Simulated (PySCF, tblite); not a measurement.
**C₄H₁₀Ge₂O₂: geometry, infrared bands and NMR shifts**

What infrared bands and NMR shifts should C₄H₁₀Ge₂O₂ (`C=C1C[O][Ge@H]([O][GeH3])[CH2]1`) show?

Computed with tblite 0.8.0 and PySCF 2.14.0, with density-fitted response routines of our own, on a single molecule in the gas phase. Atoms count from 0, in the outputs and in this text.

## Step 1: The starting structure

18 atoms, charge 0, multiplicity 1; geometry from: force field or distance geometry start.

Bonds of the start (Å): C0–C1 1.33, C1–C2 1.49, C2–O3 1.39, O3–Ge4 1.81, Ge4–O5 1.76, O5–Ge6 1.81, Ge4–C7 1.97, C7–C1 1.53, C0–H8 1.07, C0–H9 1.09, C2–H10 1.12, C2–H11 1.10, Ge4–H12 1.52, Ge6–H13 1.56, Ge6–H14 1.56, Ge6–H15 1.53, C7–H16 1.10, C7–H17 1.09.

## Step 2: Relaxing the molecule with GFN2-xTB

What the job is given:

```
{"job": {"kind": "relax", "xc": "GFN2-xTB", "basis": "xTB"}, "charge": 0, "multiplicity": 1}
C     -2.708000     0.061200     0.622400
C     -1.675900    -0.069500    -0.199700
C     -1.506300    -0.957200    -1.380200
O     -0.629500    -1.976800    -1.022200
Ge     0.755600    -0.948300    -0.469100
O      1.536700    -1.560100     0.981100
Ge     2.933200    -0.451600     1.293400
C     -0.336400     0.653000    -0.098100
H     -3.607700    -0.499800     0.473700
H     -2.656200     0.759700     1.458000
H     -0.921300    -0.341000    -2.112800
H     -2.460100    -1.316600    -1.804700
H      1.670600    -0.730700    -1.668800
H      3.275000     0.194500    -0.086400
H      2.513400     0.716400     2.232600
H      4.183600    -1.204800     1.756900
H     -0.221700     1.399500    -0.899000
H     -0.153800     1.013700     0.911300
```

Command:

```bash
$ OMP_NUM_THREADS=1 python probes_run.py task.json out
```

The driver reads the jobs from task.json and runs them one after another.

What it wrote:

```text
step      E/eV     max force
  0    -697.44797    1.378
  1    -697.57226    1.049
  2    -697.70837    1.055
  3    -697.78464    1.007
  4    -697.83778    0.669
  5    -697.88183    0.512
  6    -697.92355    0.766
  7    -697.97021    0.755
  8    -698.00908    0.600
  9    -698.03448    0.415
 10    -698.05893    0.549
 11    -698.08230    0.489
 12    -698.10459    0.396
 13    -698.12473    0.438
 14    -698.14406    0.514
 15    -698.16443    0.467
 16    -698.18288    0.292
 17    -698.19744    0.280
 18    -698.21262    0.358
 19    -698.23102    0.492
 20    -698.25130    0.445
 21    -698.26949    0.279
 22    -698.28430    0.276
 23    -698.29884    0.308
 24    -698.31709    0.458
 25    -698.33929    0.463
 26    -698.35867    0.303
 27    -698.36918    0.501
 28    -698.37782    0.363
 29    -698.38972    0.286
 30    -698.40002    0.256
 31    -698.41308    0.238
 32    -698.42395    0.258
 33    -698.43145    0.208
 34    -698.43730    0.231
 35    -698.44537    0.229
 36    -698.45265    0.293
 37    -698.46031    0.236
 38    -698.46554    0.185
 39    -698.46992    0.182
 40    -698.47462    0.189
 41    -698.48033    0.267
 42    -698.48594    0.295
 43    -698.49176    0.240
 44    -698.49729    0.198
 45    -698.50379    0.207
 46    -698.50695    0.144
 47    -698.51015    0.113
 48    -698.51205    0.113
 49    -698.51420    0.142
 50    -698.51622    0.116
 51    -698.51823    0.097
 52    -698.51983    0.097
 53    -698.52113    0.089
 54    -698.52218    0.089
 55    -698.52326    0.076
 56    -698.52438    0.078
 57    -698.52566    0.089
 58    -698.52687    0.103
 59    -698.52802    0.092
 60    -698.52910    0.091
 61    -698.53041    0.085
 62    -698.53139    0.071
 63    -698.53220    0.079
 64    -698.53306    0.057
 65    -698.53385    0.063
 66    -698.53462    0.069
 67    -698.53545    0.067
 68    -698.53633    0.092
 69    -698.53745    0.107
 70    -698.53882    0.097
 71    -698.54091    0.104
 72    -698.54226    0.097
 73    -698.54462    0.123
 74    -698.54880    0.241
 75    -698.55269    0.235
 76    -698.55646    0.153
 77    -698.55955    0.155
 78    -698.56234    0.151
 79    -698.56529    0.121
 80    -698.57128    0.127
 81    -698.57353    0.113
 82    -698.57716    0.104
 83    -698.57877    0.108
 84    -698.58026    0.076
 85    -698.58161    0.079
 86    -698.58385    0.091
 87    -698.58525    0.074
 88    -698.58645    0.064
 89    -698.58742    0.075
 90    -698.58839    0.062
 91    -698.58913    0.061
 92    -698.58960    0.049
 93    -698.58993    0.059
 94    -698.59023    0.039
 95    -698.59054    0.039
 96    -698.59077    0.028
 97    -698.59086    0.020
 98    -698.59096    0.019
 99    -698.59105    0.023
100    -698.59112    0.023
101    -698.59117    0.022
102    -698.59121    0.017
103    -698.59125    0.013
104    -698.59127    0.011
105    -698.59130    0.013
106    -698.59133    0.014
107    -698.59135    0.013
108    -698.59138    0.014
109    -698.59140    0.014
110    -698.59144    0.019
111    -698.59150    0.025
112    -698.59157    0.023
113    -698.59164    0.017
114    -698.59169    0.016
115    -698.59176    0.021
116    -698.59187    0.027
117    -698.59205    0.033
118    -698.59231    0.037
119    -698.59265    0.040
120    -698.59304    0.052
121    -698.59350    0.049
122    -698.59401    0.054
123    -698.59461    0.057
124    -698.59528    0.059
125    -698.59604    0.085
126    -698.59690    0.088
127    -698.59771    0.065
128    -698.59824    0.080
129    -698.59760    0.199
130    -698.59906    0.053
131    -698.59944    0.040
132    -698.60055    0.033
133    -698.60080    0.030
134    -698.60105    0.036
135    -698.60120    0.036
136    -698.60144    0.031
137    -698.60166    0.033
138    -698.60185    0.040
139    -698.60200    0.052
140    -698.60222    0.044
141    -698.60262    0.040
142    -698.60369    0.075
143    -698.60534    0.182
144    -698.60739    0.299
145    -698.61049    0.143
146    -698.61115    0.350
147    -698.61543    0.138
148    -698.61696    0.078
149    -698.61798    0.292
150    -698.61994    0.142
151    -698.62055    0.083
152    -698.62160    0.082
153    -698.62200    0.064
154    -698.62261    0.076
155    -698.62290    0.050
156    -698.62326    0.046
157    -698.62353    0.030
158    -698.62365    0.033
159    -698.62376    0.030
160    -698.62383    0.015
161    -698.62388    0.014
162    -698.62391    0.011
163    -698.62394    0.013
164    -698.62397    0.013
165    -698.62402    0.014
166    -698.62406    0.014
167    -698.62409    0.011
168    -698.62411    0.010
```

Relaxation path: (not every step is listed)

| step | energy from step 0 (eV) | largest force (eV/Å) |
| --- | --- | --- |
| 0 | 0.0000 | 1.3783 |
| 1 | -0.1243 | 1.0494 |
| 2 | -0.2604 | 1.0551 |
| 3 | -0.3367 | 1.0065 |
| 4 | -0.3898 | 0.6686 |
| 5 | -0.4339 | 0.5124 |
| 6 | -0.4756 | 0.7662 |
| 7 | -0.5222 | 0.7548 |
| 8 | -0.5611 | 0.6003 |
| 23 | -0.8509 | 0.3078 |
| 38 | -1.0176 | 0.1853 |
| 53 | -1.0732 | 0.0892 |
| 68 | -1.0884 | 0.0916 |
| 83 | -1.1308 | 0.1078 |
| 98 | -1.1430 | 0.0193 |
| 113 | -1.1437 | 0.0175 |
| 128 | -1.1503 | 0.0805 |
| 143 | -1.1574 | 0.1818 |
| 158 | -1.1757 | 0.0330 |
| 163 | -1.1760 | 0.0131 |
| 164 | -1.1760 | 0.0131 |
| 165 | -1.1760 | 0.0144 |
| 166 | -1.1761 | 0.0140 |
| 167 | -1.1761 | 0.0110 |
| 168 | -1.1761 | 0.0099 |

Close pairs (by a distance rule), those that changed most:

| bond | before (Å) | after (Å) | change (Å) |
| --- | --- | --- | --- |
| O5–Ge6 | 1.810 | 1.744 | -0.066 |
| Ge6–H13 | 1.561 | 1.496 | -0.065 |
| Ge6–H14 | 1.556 | 1.505 | -0.052 |
| O3–Ge4 | 1.812 | 1.776 | -0.035 |
| Ge6–H15 | 1.532 | 1.499 | -0.033 |
| C1–C7 | 1.525 | 1.497 | -0.029 |
| C1–C2 | 1.487 | 1.513 | +0.026 |
| C2–O3 | 1.392 | 1.416 | +0.024 |

The end geometry stands in the next job.

## Step 3: Infrared spectrum with GFN2-xTB

What the job is given:

```
{"job": {"kind": "ir", "xc": "GFN2-xTB", "basis": "xTB"}, "charge": 0, "multiplicity": 1}
C     -2.045641     0.002901     0.984906
C     -1.356445    -0.055024    -0.142188
C     -1.276441    -1.302136    -0.994589
O     -0.005132    -1.441971    -1.602228
Ge     1.026065    -0.012469    -1.380716
O      2.267511    -0.290012    -0.174175
Ge     2.344937    -0.754055     1.504795
C     -0.506593     1.055971    -0.674668
H     -2.619242    -0.836690     1.339311
H     -2.087460     0.900531     1.578908
H     -2.035661    -1.253012    -1.787582
H     -1.472647    -2.191559    -0.388029
H      1.845600     0.148386    -2.631433
H      3.777607    -0.477564     1.836058
H      1.400884     0.103242     2.303870
H      1.987968    -2.204359     1.629955
H     -1.006283     1.563011    -1.501969
H     -0.247783     1.786366     0.088118
```

What it wrote:

```text
mode    cm-1     km/mol
  1     -12.7      0.29
  2      44.3      0.69
  3      50.6      1.35
  4      81.7      0.89
  5      96.8      4.07
  6     178.1      8.54
  7     215.3     23.16
  8     304.8      5.75
  9     355.7     18.67
 10     363.5      8.79
 11     393.6     22.71
 12     490.6     58.58
 13     512.2     92.14
 14     562.9     29.27
 15     582.3    123.49
 16     594.4    124.43
 17     628.1    563.09
 18     668.4     58.04
 19     690.2    142.59
 20     695.1      7.82
 21     763.4     32.37
 22     788.9     56.94
 23     794.3    178.93
 24     810.5    172.28
 25     850.2     13.72
 26     891.6     28.41
 27     948.6      1.31
 28     968.5      1.02
 29    1040.7    100.43
 30    1066.8      1.69
 31    1116.3      2.81
 32    1191.4      2.64
 33    1235.7     22.85
 34    1296.2      5.44
 35    1405.1      3.76
 36    1418.6      3.30
 37    1470.4      1.39
 38    1721.4     12.84
 39    1920.0     24.01
 40    1937.9    467.84
 41    2003.0    444.28
 42    2040.3    466.09
 43    2867.0     53.28
 44    2932.3     38.80
 45    2947.7     21.60
 46    3003.0     15.71
 47    3100.5     14.74
 48    3127.1     31.71
```

The strongest bands and the atoms that carry them (share of the mass-weighted mode):

| cm⁻¹ | km/mol | atoms |
| --- | --- | --- |
| 594 | 124.4 | H13 37 %, O5 13 %, H12 12 %, H15 11 % |
| 628 | 563.1 | O5 32 %, H14 24 %, H12 16 % |
| 690 | 142.6 | H12 53 %, O5 26 % |
| 794 | 178.9 | H13 56 %, H14 30 %, H15 11 % |
| 810 | 172.3 | H15 48 %, H14 47 % |
| 1938 | 467.8 | H12 89 % |
| 2003 | 444.3 | H15 58 %, H14 31 % |
| 2040 | 466.1 | H13 75 %, H15 21 % |

## Step 4: Nuclear shieldings: PBE0/pcSseg-1

Settings changed since step 3:

```diff
@@ -1,2 +1,2 @@
-{"job": {"kind": "ir", "xc": "GFN2-xTB", "basis": "xTB"}, "charge": 0, "multiplicity": 1}
+{"job": {"kind": "nmr", "xc": "PBE0", "basis": "pcSseg-1"}, "charge": 0, "multiplicity": 1}
 C     -2.045641     0.002901     0.984906
```

With the program's defaults for keys left out, this is: GIAO PBE0/pcSseg-1 NMR shielding, non-relativistic, gas phase.

What it wrote:

```text
coarse grid: 70632 points
cycle   1  E = -4461.2810004021  dE = -2.103e-01  |g| = 1.609e+00  |ddm| = 4.170e+00
cycle   2  E = -4460.7289538960  dE =  5.520e-01  |g| = 2.316e+00  |ddm| = 2.483e+00
cycle   3  E = -4461.5384558643  dE = -8.095e-01  |g| = 4.242e-01  |ddm| = 1.915e+00
cycle   4  E = -4461.5695046402  dE = -3.105e-02  |g| = 1.143e-01  |ddm| = 3.587e-01
cycle   5  E = -4461.5711317951  dE = -1.627e-03  |g| = 4.121e-02  |ddm| = 9.813e-02
cycle   6  E = -4461.5714230587  dE = -2.913e-04  |g| = 1.039e-02  |ddm| = 3.618e-02
cycle   7  E = -4461.5714411255  dE = -1.807e-05  |g| = 1.985e-03  |ddm| = 1.008e-02
cycle   8  E = -4461.5714419298  dE = -8.043e-07  |g| = 6.470e-04  |ddm| = 2.338e-03
final grid: 147048 points
cycle   9  E = -4461.5714468641  dE = -8.104e-08  |g| = 8.365e-04  |ddm| = 2.798e-03
cycle  10  E = -4461.5714467106  dE =  1.535e-07  |g| = 1.222e-03  |ddm| = 1.496e-03
cycle  11  E = -4461.5714469763  dE = -2.657e-07  |g| = 1.725e-04  |ddm| = 9.491e-04
cycle  12  E = -4461.5714469814  dE = -5.011e-09  |g| = 1.188e-05  |ddm| = 1.169e-04
cycle  13  E = -4461.5714469814  dE = -3.638e-11  |g| = 8.001e-06  |ddm| = 1.919e-05
converged SCF energy = -4461.5714469814

GIAO shielding tensors (ppm)
atom      isotropic    diamagn.    paramagn.     s11        s22        s33       span
  0 C       71.098     252.545    -181.448    -33.558     89.518    157.333    190.891
  1 C       30.376     266.436    -236.060    -85.895     34.181    142.843    228.738
  2 C      110.994     240.669    -129.675     80.886    103.481    148.614     67.728
  3 O      254.105     404.086    -149.981    174.481    264.161    323.673    149.192
  4 Ge    1263.875    2757.507   -1493.632   1228.959   1264.637   1298.031     69.072
  5 O      302.188     410.384    -108.197    221.480    319.804    365.278    143.797
  6 Ge    1411.010    2757.229   -1346.219   1291.450   1307.960   1633.619    342.170
  7 C      160.060     251.730     -91.670    146.337    159.801    174.041     27.704
  8 H       26.284      30.998      -4.714     23.056     25.108     30.687      7.632
  9 H       26.292      31.818      -5.525     22.703     24.880     31.294      8.590
 10 H       27.038      28.064      -1.027     22.030     25.621     33.462     11.432
 11 H       26.949      30.338      -3.388     22.886     25.965     31.996      9.110
 12 H       25.869      28.264      -2.395     18.181     20.640     38.787     20.606
 13 H       26.801      28.580      -1.779     19.440     22.226     38.738     19.298
 14 H       26.706      31.032      -4.326     19.074     24.613     36.431     17.357
 15 H       26.748      29.790      -3.042     19.731     23.181     37.333     17.602
 16 H       29.743      30.278      -0.535     24.840     26.678     37.712     12.872
 17 H       29.520      33.296      -3.776     26.567     27.561     34.432      7.865
```

Wall time 2.1 min (1 thread of Arm Neoverse N1, shared host); peak memory 1.1 GiB.

Shifts follow as δ = σ(reference) − σ, with reference shieldings (ppm) from runs at the same level and on the same kind of geometry: 1H TMS 31.72, 13C TMS 186.9, 17O H2O 336.1, 73Ge GeMe4 1331. The references are single molecules in the gas phase, so shifts against H2O, NH3, PH3, H3PO4 or CFCl3 are not on the usual liquid scales and can be off by tens of ppm. Atoms listed in one row are averaged.

| atoms | environment | σ (ppm) | δ (ppm) |
| --- | --- | --- | --- |
| C1 | fully substituted alkene carbon | 30.4 | 156.5 |
| C0 | terminal =CH2 carbon | 71.1 | 115.8 |
| C2 | allylic sp3 CH2 bonded to O | 111.0 | 75.9 |
| C7 | allylic sp3 CH2 bonded to Ge | 160.1 | 26.9 |
| H12 | hydrogen on a germanium bonded to C, 2 O, in a 5-membered ring | 25.87 | 5.85 |
| H8 | hydrogen on a terminal =CH2 carbon | 26.28 | 5.43 |
| H9 | hydrogen on a terminal =CH2 carbon | 26.29 | 5.42 |
| H13, H14, H15 | hydrogen on a germanium bonded to O | 26.75 | 4.97 |
| H11 | hydrogen on an allylic sp3 CH2 bonded to O | 26.95 | 4.77 |
| H10 | hydrogen on an allylic sp3 CH2 bonded to O | 27.04 | 4.68 |
| H17 | hydrogen on an allylic sp3 CH2 bonded to Ge | 29.52 | 2.20 |
| H16 | hydrogen on an allylic sp3 CH2 bonded to Ge | 29.74 | 1.97 |
| O3 | oxygen bonded to C, Ge, in a 5-membered ring | 254.1 | 82.0 |
| O5 | oxygen bonded to 2 Ge | 302.2 | 33.9 |
| Ge4 | germanium bonded to C, 2 O, H, in a 5-membered ring | 1264 | 67 |
| Ge6 | germanium bonded to O, 3 H | 1411 | -80 |

The run also stored atomic charges by several schemes (e):

| atoms | Mulliken | IAO | Hirshfeld | ESP fit |
| --- | --- | --- | --- | --- |
| C0 | -0.05 | -0.34 | -0.11 | -0.66 |
| C1 | -0.53 | 0.00 | 0.00 | 0.35 |
| C2 | 0.27 | -0.06 | -0.01 | -0.07 |
| O3 | -0.71 | -0.63 | -0.26 | -0.46 |
| Ge4 | 1.10 | 1.15 | 0.50 | 0.82 |
| O5 | -0.92 | -0.83 | -0.35 | -0.52 |
| Ge6 | 0.56 | 0.74 | 0.38 | 0.44 |
| C7 | -0.36 | -0.53 | -0.15 | -0.65 |

Mayer bond orders: C0–C1 2.00, C1–C2 0.98, C2–O3 0.92, O3–Ge4 0.82, Ge4–O5 0.83, O5–Ge6 0.80, Ge4–C7 0.92, C7–C1 1.00.

Ring of atoms C1, C2, O3, Ge4, C7: NICS(0) -4.6, NICS(1) -3.2, NICS(1)zz -4.1 ppm (means of both faces).

The fields below are evaluated on a grid from the run's orbitals.

Frontier orbitals at PBE0/pcSseg-1, with the share of their density that lies nearest to each atom:

| orbital | energy (eV) | lies on |
| --- | --- | --- |
| HOMO | -7.25 | C0 29 %; C1 21 %; O3 9 % |
| LUMO | -0.19 | C0, C1 about 24 % each; Ge4 9 %; H8, H9 about 7 % each |

ELF in a plane through or near 7 of the atoms.

Ten even steps from ' ' (0.00) to '@' (1.00):
```
                                                        
                                                        
                      ==++::                            
                  ..@@@@@@@@##                          
                  ==@@@@@@@@##                          
                    --@@@@**--                          
              ..--::....====....                        
              ==%%%%##..****..::                        
        --    ::%%++**++..::++--::..                    
      **@@@@==..++####==..::--####++==..                
    ..@@@@@@@@::....::..    --**::++##**::              
    ..@@@@@@@@::::::++::    ==##%%@@%%##++..            
      ++@@@@**--++@@@@@@..  ++##--::++++--..            
        ::::..::@@@@@@@@..  --++**++++--..              
              ..%%@@@@%%    ..::====::..                
                  ....                                  
                                                        
                                                        
                                                        
                                                        
```
The map spans 13.5 Å across and 11.4 Å up, centred on the molecule. Atoms in the plane (x, y in Å): C0 (1.7, -1.6), C1 (1.3, -0.3), Ge4 (-0.5, 1.6), O5 (-2.1, 0.9), H12 (-0.9, 3.1), H13 (-4.2, -0.6), H14 (-2.0, -1.7).

log10 of the density (e/Å³) in the same plane.

Values, 10 rows by 14 columns:
```
-4.0 -4.0 -4.0 -4.0 -4.0 -4.0 -4.0 -4.0 -4.0 -4.0 -4.0 -4.0 -4.0 -4.0
-4.0 -4.0 -4.0 -4.0 -3.6 -2.6 -2.2 -2.7 -3.7 -4.0 -4.0 -4.0 -4.0 -4.0
-4.0 -4.0 -4.0 -4.0 -2.6 -1.2 -0.1 -1.3 -2.6 -3.9 -4.0 -4.0 -4.0 -4.0
-4.0 -4.0 -3.9 -2.6 -1.2 -0.7  0.9 -0.2 -1.5 -2.3 -3.2 -4.0 -4.0 -4.0
-4.0 -3.2 -2.2 -1.5  0.2  0.8 -0.2 -0.3 -0.5 -1.3 -2.4 -4.0 -4.0 -4.0
-4.0 -2.5 -0.8 -0.2  0.1 -0.5 -1.5 -0.7  0.9 -0.4 -1.8 -3.5 -4.0 -4.0
-4.0 -2.8 -1.4 -0.8 -0.2 -0.1 -1.6 -1.1  0.2 -0.1 -1.6 -3.2 -4.0 -4.0
-4.0 -3.9 -2.9 -2.3 -1.4 -1.2 -2.2 -1.9 -0.8 -0.9 -2.1 -3.7 -4.0 -4.0
-4.0 -4.0 -4.0 -4.0 -3.4 -3.3 -3.8 -3.5 -3.0 -3.0 -3.8 -4.0 -4.0 -4.0
-4.0 -4.0 -4.0 -4.0 -4.0 -4.0 -4.0 -4.0 -4.0 -4.0 -4.0 -4.0 -4.0 -4.0
```
The map spans 13.5 Å across and 11.4 Å up, centred on the molecule. Atoms in the plane (x, y in Å): C0 (1.7, -1.6), C1 (1.3, -0.3), Ge4 (-0.5, 1.6), O5 (-2.1, 0.9), H12 (-0.9, 3.1), H13 (-4.2, -0.6), H14 (-2.0, -1.7).

On the surface of density 0.002 e/bohr³ the electrostatic potential runs from -1.60 V near O3 to 1.34 V near Ge4.

## Step 5: Outcome

| quantity | value |
| --- | --- |
| strongest single infrared mode (GFN2-xTB) | 628 cm⁻¹, 563 km/mol |
| zero-point energy (GFN2-xTB) | 76.0 kcal/mol |
| 13C shifts against TMS (PBE0/pcSseg-1) | 156.5, 115.8, 75.9, 26.9 ppm |
| 1H shifts against TMS (PBE0/pcSseg-1, means over atoms taken as alike) | 5.85, 5.43, 5.42, 4.97, 4.77, 4.68, 2.20, 1.97 ppm |
| 17O shifts against H2O (PBE0/pcSseg-1) | 82.0, 33.9 ppm |
| 73Ge shifts against GeMe4 (PBE0/pcSseg-1) | 67, -80 ppm |
| surface potential, least and greatest | -1.60 V and 1.34 V |

**Reading.** Relaxing lowered the energy by 1.176 eV in 168 steps; the close pair that moved most is O5–Ge6, from 1.810 to 1.744 Å. The lowest mode is slightly imaginary (13i cm⁻¹), a soft motion within the noise of the Hessian, so the minimum is not strictly shown. The strongest single mode, at 628 cm⁻¹, is carried by O5, H14, H12. GFN2-xTB is a fitted tight-binding method: band positions and strengths are rough. Its intensities can rank the bands wrongly. C1 (fully substituted alkene carbon) lies farthest downfield among carbon, at 156.5 ppm; as expected for a trigonal carbon in a double bond. At PBE0/pcSseg-1: The widest tensor belongs to Ge6: span 342 ppm, with a paramagnetic part of -1346 ppm. Spin-orbit coupling is left out, which matters for shieldings and couplings at and beside the heavy atoms.
